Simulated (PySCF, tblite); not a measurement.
**C₅H₁₀BN₃: geometry, infrared bands and NMR shifts**

What infrared bands and NMR shifts should C₅H₁₀BN₃ (`C[C@@H]1NB(C#N)N[C@@H]1C`) show?

The runs use tblite 0.8.0 and PySCF 2.14.0, with density-fitted response routines of our own; the level of theory stands in each step. All values are computed, except where a source is named. Atoms count from 0, in the outputs and in this text.

### 1 The molecule as given

19 atoms, charge 0, multiplicity 1; geometry from: force field or distance geometry start.

Bonds of the start (Å): C0–C1 1.48, C1–N2 1.48, N2–B3 1.52, B3–C4 1.56, C4–N5 1.15, B3–N6 1.49, N6–C7 1.46, C7–C8 1.48, C7–C1 1.49, C0–H9 1.12, C0–H10 1.13, C0–H11 1.10, C1–H12 1.10, N2–H13 1.06, N6–H14 1.03, C7–H15 1.10, C8–H16 1.12, C8–H17 1.12, C8–H18 1.11.

### 2 Optimising the geometry with GFN2-xTB

Job settings and geometry (Å):

```
{"job": {"kind": "relax", "xc": "GFN2-xTB", "basis": "xTB"}, "charge": 0, "multiplicity": 1}
C     -2.077100    -0.352000    -0.195200
C     -0.607600    -0.531500    -0.300500
N      0.015700    -1.089500     0.923100
B      1.480400    -0.900000     0.552700
C      2.688300    -1.676900     1.166500
N      3.586000    -2.246500     1.594500
N      1.528200     0.393000    -0.188900
C      0.182700     0.677100    -0.666400
C     -0.226300     1.932300     0.009000
H     -2.566900    -1.138300    -0.831300
H     -2.470200    -0.476000     0.853800
H     -2.461800     0.614000    -0.564900
H     -0.420000    -1.304500    -1.067400
H     -0.206900    -2.123500     0.882200
H      2.218500     0.453700    -0.957500
H      0.161800     0.850600    -1.749000
H     -0.058800     1.899400     1.119800
H      0.472400     2.730500    -0.350000
H     -1.248400     2.297500    -0.237700
```

Launch:

```sh
OMP_NUM_THREADS=1 python probes_run.py task.json out
```

The driver reads the jobs from task.json and runs them one after another.

Log:

```text
step      E/eV     max force
  0    -701.26394    3.345
  1    -701.79721    2.126
  2    -701.86951    7.518
  3    -702.08137    2.141
  4    -702.17322    1.249
  5    -702.24598    0.556
  6    -702.32173    1.015
  7    -702.37153    0.758
  8    -702.41397    0.472
  9    -702.43686    0.412
 10    -702.45797    0.333
 11    -702.47840    0.345
 12    -702.50001    0.328
 13    -702.52284    0.427
 14    -702.54633    0.462
 15    -702.56874    0.380
 16    -702.58351    0.435
 17    -702.58865    0.537
 18    -702.59640    0.212
 19    -702.60078    0.160
 20    -702.60736    0.164
 21    -702.61065    0.167
 22    -702.61436    0.155
 23    -702.61822    0.150
 24    -702.62444    0.200
 25    -702.63275    0.263
 26    -702.64272    0.303
 27    -702.65406    0.304
 28    -702.66749    0.325
 29    -702.68297    0.417
 30    -702.69776    0.811
 31    -702.71376    0.464
 32    -702.72532    0.328
 33    -702.73228    0.269
 34    -702.73697    0.195
 35    -702.74252    0.164
 36    -702.74593    0.134
 37    -702.74951    0.116
 38    -702.75185    0.186
 39    -702.75355    0.092
 40    -702.75481    0.111
 41    -702.75594    0.087
 42    -702.75723    0.089
 43    -702.75862    0.090
 44    -702.76004    0.079
 45    -702.76138    0.076
 46    -702.76245    0.068
 47    -702.76325    0.063
 48    -702.76390    0.058
 49    -702.76445    0.060
 50    -702.76497    0.072
 51    -702.76558    0.087
 52    -702.76637    0.081
 53    -702.76738    0.077
 54    -702.76843    0.066
 55    -702.76933    0.082
 56    -702.77005    0.084
 57    -702.77067    0.065
 58    -702.77116    0.050
 59    -702.77156    0.039
 60    -702.77191    0.038
 61    -702.77226    0.039
 62    -702.77263    0.039
 63    -702.77301    0.043
 64    -702.77340    0.046
 65    -702.77380    0.053
 66    -702.77420    0.050
 67    -702.77461    0.043
 68    -702.77503    0.050
 69    -702.77539    0.052
 70    -702.77563    0.039
 71    -702.77577    0.022
 72    -702.77585    0.018
 73    -702.77591    0.017
 74    -702.77597    0.019
 75    -702.77602    0.019
 76    -702.77608    0.019
 77    -702.77614    0.019
 78    -702.77620    0.017
 79    -702.77626    0.020
 80    -702.77631    0.019
 81    -702.77638    0.020
 82    -702.77646    0.022
 83    -702.77657    0.026
 84    -702.77669    0.029
 85    -702.77682    0.029
 86    -702.77693    0.024
 87    -702.77702    0.023
 88    -702.77709    0.022
 89    -702.77716    0.020
 90    -702.77724    0.018
 91    -702.77731    0.019
 92    -702.77737    0.027
 93    -702.77741    0.014
 94    -702.77745    0.017
 95    -702.77751    0.022
 96    -702.77759    0.026
 97    -702.77768    0.030
 98    -702.77775    0.018
 99    -702.77779    0.018
100    -702.77783    0.021
101    -702.77789    0.027
102    -702.77798    0.035
103    -702.77811    0.032
104    -702.77823    0.021
105    -702.77832    0.018
106    -702.77838    0.026
107    -702.77843    0.023
108    -702.77849    0.020
109    -702.77854    0.017
110    -702.77858    0.019
111    -702.77861    0.018
112    -702.77863    0.012
113    -702.77866    0.012
114    -702.77869    0.015
115    -702.77872    0.015
116    -702.77874    0.010
117    -702.77876    0.010
118    -702.77878    0.013
119    -702.77881    0.017
120    -702.77885    0.019
121    -702.77888    0.011
122    -702.77891    0.011
123    -702.77892    0.011
124    -702.77894    0.012
125    -702.77896    0.013
126    -702.77897    0.008
```

Along the way: (not every step is listed)

| step | energy from step 0 (eV) | largest force (eV/Å) |
| --- | --- | --- |
| 0 | 0.0000 | 3.3451 |
| 1 | -0.5333 | 2.1263 |
| 2 | -0.6056 | 7.5179 |
| 3 | -0.8174 | 2.1409 |
| 4 | -0.9093 | 1.2489 |
| 5 | -0.9820 | 0.5561 |
| 6 | -1.0578 | 1.0148 |
| 7 | -1.1076 | 0.7581 |
| 8 | -1.1500 | 0.4715 |
| 19 | -1.3368 | 0.1597 |
| 30 | -1.4338 | 0.8107 |
| 41 | -1.4920 | 0.0865 |
| 52 | -1.5024 | 0.0807 |
| 63 | -1.5091 | 0.0434 |
| 74 | -1.5120 | 0.0189 |
| 85 | -1.5129 | 0.0292 |
| 96 | -1.5136 | 0.0255 |
| 107 | -1.5145 | 0.0228 |
| 118 | -1.5148 | 0.0132 |
| 121 | -1.5149 | 0.0114 |
| 122 | -1.5150 | 0.0109 |
| 123 | -1.5150 | 0.0110 |
| 124 | -1.5150 | 0.0124 |
| 125 | -1.5150 | 0.0130 |
| 126 | -1.5150 | 0.0077 |

Close pairs (by a distance rule), those that changed most:

| bond | before (Å) | after (Å) | change (Å) |
| --- | --- | --- | --- |
| N2–B3 | 1.523 | 1.400 | -0.122 |
| B3–N6 | 1.491 | 1.401 | -0.090 |
| C1–C7 | 1.490 | 1.559 | +0.069 |
| N2–H13 | 1.058 | 1.004 | -0.055 |
| C7–C8 | 1.483 | 1.531 | +0.048 |
| C0–C1 | 1.484 | 1.528 | +0.044 |
| C0–H10 | 1.127 | 1.086 | -0.041 |
| C8–H16 | 1.124 | 1.087 | -0.037 |

The end geometry stands in the next job.

### 3 Vibrational analysis with GFN2-xTB

Job settings and geometry (Å):

```
{"job": {"kind": "ir", "xc": "GFN2-xTB", "basis": "xTB"}, "charge": 0, "multiplicity": 1}
C     -2.018154    -0.329530     0.049913
C     -0.643512    -0.593424    -0.562347
N      0.152393    -1.464966     0.281913
B      1.451223    -0.974832     0.466521
C      2.569934    -1.655552     1.250109
N      3.410221    -2.165914     1.841809
N      1.537660     0.252546    -0.204326
C      0.263428     0.657755    -0.768649
C     -0.229033     1.944229    -0.100999
H     -2.557044    -1.271013     0.138473
H     -1.926734     0.105526     1.040880
H     -2.599815     0.335484    -0.582252
H     -0.801629    -1.077102    -1.540758
H     -0.265399    -2.328173     0.578595
H      2.287458     0.919746    -0.235552
H      0.374822     0.854723    -1.845152
H     -0.318533     1.805450     0.973034
H      0.490752     2.740045    -0.283392
H     -1.187842     2.254254    -0.505282
```

Log:

```text
mode    cm-1     km/mol
  1      34.0      0.20
  2      86.6      1.76
  3     114.7      5.86
  4     219.2      0.07
  5     265.1     20.36
  6     285.5      3.55
  7     296.5      0.19
  8     357.3      3.53
  9     412.3      8.66
 10     434.5      0.71
 11     463.3      0.52
 12     473.3      0.89
 13     492.4      8.17
 14     512.3    170.12
 15     544.5     10.55
 16     684.9      2.07
 17     790.5      0.35
 18     856.4      7.10
 19     938.3      2.07
 20     968.0      0.42
 21    1022.1      9.52
 22    1029.4      8.08
 23    1099.6      2.07
 24    1108.9      6.51
 25    1133.8      3.56
 26    1142.6     51.62
 27    1203.7      9.57
 28    1222.5     39.84
 29    1270.5     26.21
 30    1283.2     66.83
 31    1326.9      3.03
 32    1331.1      0.34
 33    1394.8    106.38
 34    1398.7    130.62
 35    1404.4     21.15
 36    1429.6    116.91
 37    1480.8      6.20
 38    1491.5      0.43
 39    1503.6      0.89
 40    1511.5      4.38
 41    2367.0     68.95
 42    2820.6     61.86
 43    2859.2    112.71
 44    3026.4     59.14
 45    3027.1      5.95
 46    3044.8     12.98
 47    3046.7      4.14
 48    3054.0     57.77
 49    3055.3     35.37
 50    3515.8      0.79
 51    3520.8      1.91
```

The strongest bands and the atoms that carry them (share of the mass-weighted mode):

| cm⁻¹ | km/mol | atoms |
| --- | --- | --- |
| 512 | 170.1 | H14 51 %, H13 37 % |
| 1283 | 66.8 | H12 50 %, C1 18 %, B3 13 % |
| 1395 | 106.4 | B3 12 %, H18 11 %, H16 11 % |
| 1399 | 130.6 | B3 25 %, N6 14 %, N2 12 % |
| 1430 | 116.9 | B3 37 %, N2 19 %, N6 15 % |
| 2367 | 69.0 | C4 58 %, N5 41 % |
| 2821 | 61.9 | H12 88 % |
| 2859 | 112.7 | H15 88 % |

### 4 Nuclear shieldings: PBE0/pcSseg-1

Settings changed since step 3:

```diff
@@ -1,2 +1,2 @@
-{"job": {"kind": "ir", "xc": "GFN2-xTB", "basis": "xTB"}, "charge": 0, "multiplicity": 1}
+{"job": {"kind": "nmr", "xc": "PBE0", "basis": "pcSseg-1"}, "charge": 0, "multiplicity": 1}
 C     -2.018154    -0.329530     0.049913
```

Method: GIAO PBE0/pcSseg-1 NMR shielding, non-relativistic, gas phase.

Log:

```text
coarse grid: 15904 points
cycle   1  E = -385.1145557608  dE =  1.244e+00  |g| = 5.388e-01  |ddm| = 3.878e+00
cycle   2  E = -385.0571950762  dE =  5.736e-02  |g| = 7.679e-01  |ddm| = 9.385e-01
cycle   3  E = -385.1758207951  dE = -1.186e-01  |g| = 2.125e-01  |ddm| = 5.288e-01
cycle   4  E = -385.1849914032  dE = -9.171e-03  |g| = 6.182e-02  |ddm| = 1.500e-01
cycle   5  E = -385.1857681648  dE = -7.768e-04  |g| = 1.647e-02  |ddm| = 4.663e-02
cycle   6  E = -385.1858268803  dE = -5.872e-05  |g| = 3.642e-03  |ddm| = 1.358e-02
cycle   7  E = -385.1858296988  dE = -2.819e-06  |g| = 8.058e-04  |ddm| = 3.688e-03
final grid: 153944 points
cycle   8  E = -385.2350397533  dE = -7.187e-05  |g| = 9.592e-03  |ddm| = 3.928e-02
cycle   9  E = -385.2350306168  dE =  9.136e-06  |g| = 1.158e-02  |ddm| = 1.724e-02
cycle  10  E = -385.2350617113  dE = -3.109e-05  |g| = 1.655e-03  |ddm| = 9.630e-03
cycle  11  E = -385.2350621927  dE = -4.814e-07  |g| = 8.172e-04  |ddm| = 1.331e-03
cycle  12  E = -385.2350623288  dE = -1.361e-07  |g| = 1.936e-04  |ddm| = 5.527e-04
cycle  13  E = -385.2350623363  dE = -7.455e-09  |g| = 5.668e-05  |ddm| = 1.587e-04
cycle  14  E = -385.2350623370  dE = -7.203e-10  |g| = 1.093e-05  |ddm| = 6.031e-05
converged SCF energy = -385.2350623370

GIAO shielding tensors (ppm)
atom      isotropic    diamagn.    paramagn.     s11        s22        s33       span
  0 C      166.176     247.067     -80.891    154.829    160.878    182.821     27.992
  1 C      129.232     245.334    -116.102    108.064    126.765    152.866     44.802
  2 N      160.705     322.273    -161.568     97.798    159.156    225.160    127.362
  3 B       85.444     197.508    -112.064     65.147     83.760    107.426     42.279
  4 C       61.583     260.048    -198.465    -55.583    -51.271    291.604    347.187
  5 N      -82.752     337.928    -420.680   -267.422   -261.104    280.270    547.692
  6 N      159.152     322.771    -163.619     97.829    161.738    217.889    120.060
  7 C      128.948     245.488    -116.540    108.123    126.462    152.258     44.136
  8 C      164.919     247.638     -82.718    149.709    162.298    182.751     33.042
  9 H       30.615      29.293       1.323     26.175     28.650     37.020     10.845
 10 H       30.508      30.667      -0.159     26.718     30.140     34.666      7.948
 11 H       30.608      30.021       0.588     25.615     28.758     37.452     11.837
 12 H       27.480      30.935      -3.455     24.245     25.227     32.968      8.723
 13 H       29.109      32.905      -3.796     22.771     28.589     35.968     13.197
 14 H       29.025      32.849      -3.824     22.837     28.293     35.945     13.108
 15 H       27.718      31.108      -3.390     24.572     25.563     33.018      8.445
 16 H       30.538      30.864      -0.326     27.065     29.846     34.703      7.638
 17 H       30.779      29.675       1.105     26.509     28.874     36.955     10.445
 18 H       30.704      30.336       0.368     25.499     29.326     37.287     11.788
```

It took 80 s on 1 thread of Arm Neoverse N1, shared host; peak memory 0.91 GiB.

The references, computed at this level on geometries of the same kind, shield at (ppm): 1H TMS 31.72, 13C TMS 186.9, 15N NH3 267.7, 11B BF3·OEt2 100.1. Their shielding less the atom's gives the shift. The references are single molecules in the gas phase, so shifts against H2O, NH3, PH3, H3PO4 or CFCl3 are not on the usual liquid scales and can be off by tens of ppm. Atoms listed in one row are averaged.

| atoms | environment | σ (ppm) | δ (ppm) | δ scaled to CDCl3 |
| --- | --- | --- | --- | --- |
| C4 | nitrile carbon | 61.6 | 125.3 | 120.4 |
| C1, C7 | sp3 CH bonded to N | 129.1 | 57.8 | 54.5 |
| C0, C8 | methyl carbon | 165.5 | 21.4 | 18.9 |
| H12, H15 | hydrogen on an sp3 CH bonded to N | 27.60 | 4.12 | 3.99 |
| H13, H14 | hydrogen on a nitrogen bonded to C, B, in a 5-membered ring | 29.07 | 2.65 | – |
| H9, H10, H11, H16, H17, H18 | hydrogen on a methyl carbon | 30.63 | 1.09 | 1.13 |
| N5 | nitrile nitrogen | -82.8 | 350.5 | – |
| N2, N6 | nitrogen bonded to C, B, H, in a 5-membered ring | 159.9 | 107.8 | – |
| B3 | boron bonded to C, 2 N, in a 5-membered ring | 85.4 | 14.6 | – |

The scaled column applies a straight-line fit of computed shieldings to shifts measured in CDCl3 (root-mean-square error 0.16 ppm for H, 1.9 ppm for C).

The run also stored atomic charges by several schemes (e):

| atoms | Mulliken | IAO | Hirshfeld | ESP fit |
| --- | --- | --- | --- | --- |
| C0, C8 | -0.22 | -0.43 | -0.12 | -0.59 |
| C1, C7 | -0.08 | 0.01 | 0.03 | 0.42 |
| N2, N6 | -0.50 | -0.42 | -0.19 | -0.65 |
| B3 | 0.59 | 0.21 | 0.17 | 0.21 |
| C4 | -0.09 | 0.03 | 0.00 | 0.33 |
| N5 | -0.24 | -0.21 | -0.21 | -0.45 |

Mayer bond orders: C0–C1 1.07, C1–N2 0.93, N2–B3 1.18, B3–C4 0.90, C4–N5 2.93, B3–N6 1.18, N6–C7 0.93, C7–C8 1.05, C7–C1 0.98.

Ring of atoms C1, N2, B3, N6, C7: NICS(0) -5.4, NICS(1) -1.6, NICS(1)zz -0.4 ppm (means of both faces).

The fields below are evaluated on a grid from the run's orbitals.

Frontier orbitals at PBE0/pcSseg-1, with the share of their density that lies nearest to each atom:

| orbital | energy (eV) | lies on |
| --- | --- | --- |
| HOMO | -6.57 | N2, N6 about 33 % each |
| LUMO | -0.34 | N5 27 %; B3 27 %; C4 24 % |

ELF in a plane through or near 9 of the atoms.

Values, 10 rows by 14 columns:
```
0.00 0.00 0.00 0.00 0.00 0.00 0.00 0.00 0.00 0.00 0.00 0.00 0.00 0.00
0.00 0.00 0.00 0.00 0.00 0.00 0.00 0.01 0.04 0.00 0.00 0.00 0.00 0.00
0.00 0.00 0.00 0.00 0.00 0.33 0.01 0.95 0.99 0.07 0.00 0.00 0.00 0.00
0.00 0.00 0.00 0.03 0.00 0.80 0.45 0.41 0.63 0.90 0.42 0.00 0.00 0.00
0.00 0.09 0.58 0.59 0.51 0.75 0.75 0.57 0.54 0.98 0.23 0.00 0.00 0.00
0.00 0.48 0.90 0.84 0.51 0.23 0.28 0.35 0.15 0.48 0.26 0.00 0.00 0.00
0.00 0.06 0.54 0.47 0.31 0.41 0.67 0.26 0.25 0.94 0.91 0.00 0.00 0.00
0.00 0.00 0.00 0.03 0.00 0.83 0.96 0.04 1.00 0.67 0.02 0.00 0.00 0.00
0.00 0.00 0.00 0.00 0.00 0.00 0.01 0.01 0.85 0.22 0.00 0.00 0.00 0.00
0.00 0.00 0.00 0.00 0.00 0.00 0.00 0.00 0.00 0.00 0.00 0.00 0.00 0.00
```
The map spans 14.0 Å across and 10.4 Å up, centred on the molecule. Atoms in the plane (x, y in Å): C0 (1.5, -1.4), B3 (-1.8, -0.1), C4 (-3.3, -0.2), C8 (1.2, 1.5), H9 (1.5, -2.4), H11 (2.5, -1.0), H13 (-1.1, -2.2), H17 (1.0, 2.6), H18 (2.2, 1.3).

On the surface of density 0.002 e/bohr³ the electrostatic potential runs from -1.91 V near N5 to 1.78 V near H13.

### 5 Summary of results

```
                                                               quantity                  value
                              strongest single infrared mode (GFN2-xTB)   512 cm⁻¹, 170 km/mol
                                           zero-point energy (GFN2-xTB)          97.7 kcal/mol
13C shifts against TMS (PBE0/pcSseg-1, means over atoms taken as alike)  125.3, 57.8, 21.4 ppm
 1H shifts against TMS (PBE0/pcSseg-1, means over atoms taken as alike)   4.12, 2.65, 1.09 ppm
15N shifts against NH3 (PBE0/pcSseg-1, means over atoms taken as alike)       350.5, 107.8 ppm
                            11B shifts against BF3·OEt2 (PBE0/pcSseg-1)               14.6 ppm
                                  surface potential, least and greatest     -1.91 V and 1.78 V
```

**Reading.** Over 126 steps the energy fell by 1.515 eV; of the close pairs, N2–B3 changed most, 1.523 to 1.400 Å. All 51 modes are real, so the xTB geometry is a minimum. The strongest single mode, at 512 cm⁻¹, moves mainly H14 and H13. GFN2-xTB is a fitted tight-binding method: band positions and strengths are rough. Its intensities can rank the bands wrongly. C4 (nitrile carbon) lies farthest downfield among carbon, at 125.3 ppm; this is the usual window of a C≡N carbon, which has no attached hydrogen. H12, H15 (mean) (hydrogen on an sp3 CH bonded to N) lies farthest downfield among hydrogen, at 4.12 ppm; its carbon carries N, hence the downfield position. At PBE0/pcSseg-1: The largest span, 548 ppm, is at N5, where the paramagnetic term is -421 ppm. At PBE0/pcSseg-1, counted by nearest atom on the grid, the HOMO lies on N2, N6 about 33 % each, the LUMO on N5 27 %; B3 27 %.
